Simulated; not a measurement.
# C3H9ErS3 (Er(SMe)3): the cost of one run

Method: the settings change from run to run; program: unnamed code, Gaussian basis.

1 further run of the same task is left out (it didn't finish).

## Step 1: The relaxed structure

The structure was relaxed beforehand with PBE-D4/def2-SVP. Er takes a core potential in def2 sets; no spin-orbit term is included.

16 atoms, charge 0, spin multiplicity 4.

Atoms are counted from 1 here; the program's logs count them from 0.

Angles: S2–Er1–C3 39.4°, S2–Er1–S7 117.2°, S2–Er1–C8 133.4°, S2–Er1–S12 116.7°, C3–Er1–S7 110.7°, C3–Er1–C8 102.5°, C3–Er1–S12 94.5°, S7–Er1–C8 38.2°, S7–Er1–S12 119.6°, C8–Er1–S12 84.2°, Er1–S2–C3 78.9°, Er1–C3–S2 61.7°, Er1–C3–H4 54.6°, Er1–C3–H5 131.7°, Er1–C3–H6 118.1°, S2–C3–H4 115.3°, S2–C3–H5 110.4°, S2–C3–H6 111.1° and more.

## Step 2: wB97/def2-mTZVP

Options: the search for lower states set to off.

in.yaml reads:

```yaml
crystal:
  periodic: [false, false, false]
  atoms:
    - {symbol: Er, position_ang: [0.246068, 0.915089, 0.882841]}
    - {symbol: S, position_ang: [2.665752, 0.140562, 0.653100]}
    - {symbol: C, position_ang: [1.948216, -0.466200, -0.929218]}
    - {symbol: H, position_ang: [0.819911, -0.413353, -0.999609]}
    - {symbol: H, position_ang: [2.163214, -1.545216, -1.061525]}
    - {symbol: H, position_ang: [2.356319, 0.094956, -1.792826]}
    - {symbol: S, position_ang: [-0.322747, 3.225827, -0.001837]}
    - {symbol: C, position_ang: [-1.619812, 2.312045, -0.933523]}
    - {symbol: H, position_ang: [-1.616029, 1.197701, -0.765602]}
    - {symbol: H, position_ang: [-1.484955, 2.465262, -2.021835]}
    - {symbol: H, position_ang: [-2.631159, 2.656926, -0.640652]}
    - {symbol: S, position_ang: [-1.555656, -0.915839, 0.902166]}
    - {symbol: C, position_ang: [-0.417145, -2.204198, 1.573706]}
    - {symbol: H, position_ang: [0.629279, -1.842154, 1.698425]}
    - {symbol: H, position_ang: [-0.392340, -3.067448, 0.879540]}
    - {symbol: H, position_ang: [-0.788897, -2.553939, 2.556839]}
basis:
  gaussian: {orbitals: def2-mTZVP}
magnetization: {spin_polarized: true, initial_magnetization: 3}
hamiltonian: {xc: {name: wB97}}
scf: {lower_state_search: off}
output: {forces: true}
```

Command:

```sh
$ dft run in.yaml --threads 4 --pin off --events-out ev --progress --plain --max-ram 9574MiB
```

What time and memory should one allow on 4 threads of Intel Xeon 6975P-C, shared host?

About 2.4 min, with a peak of 1.7 GiB.
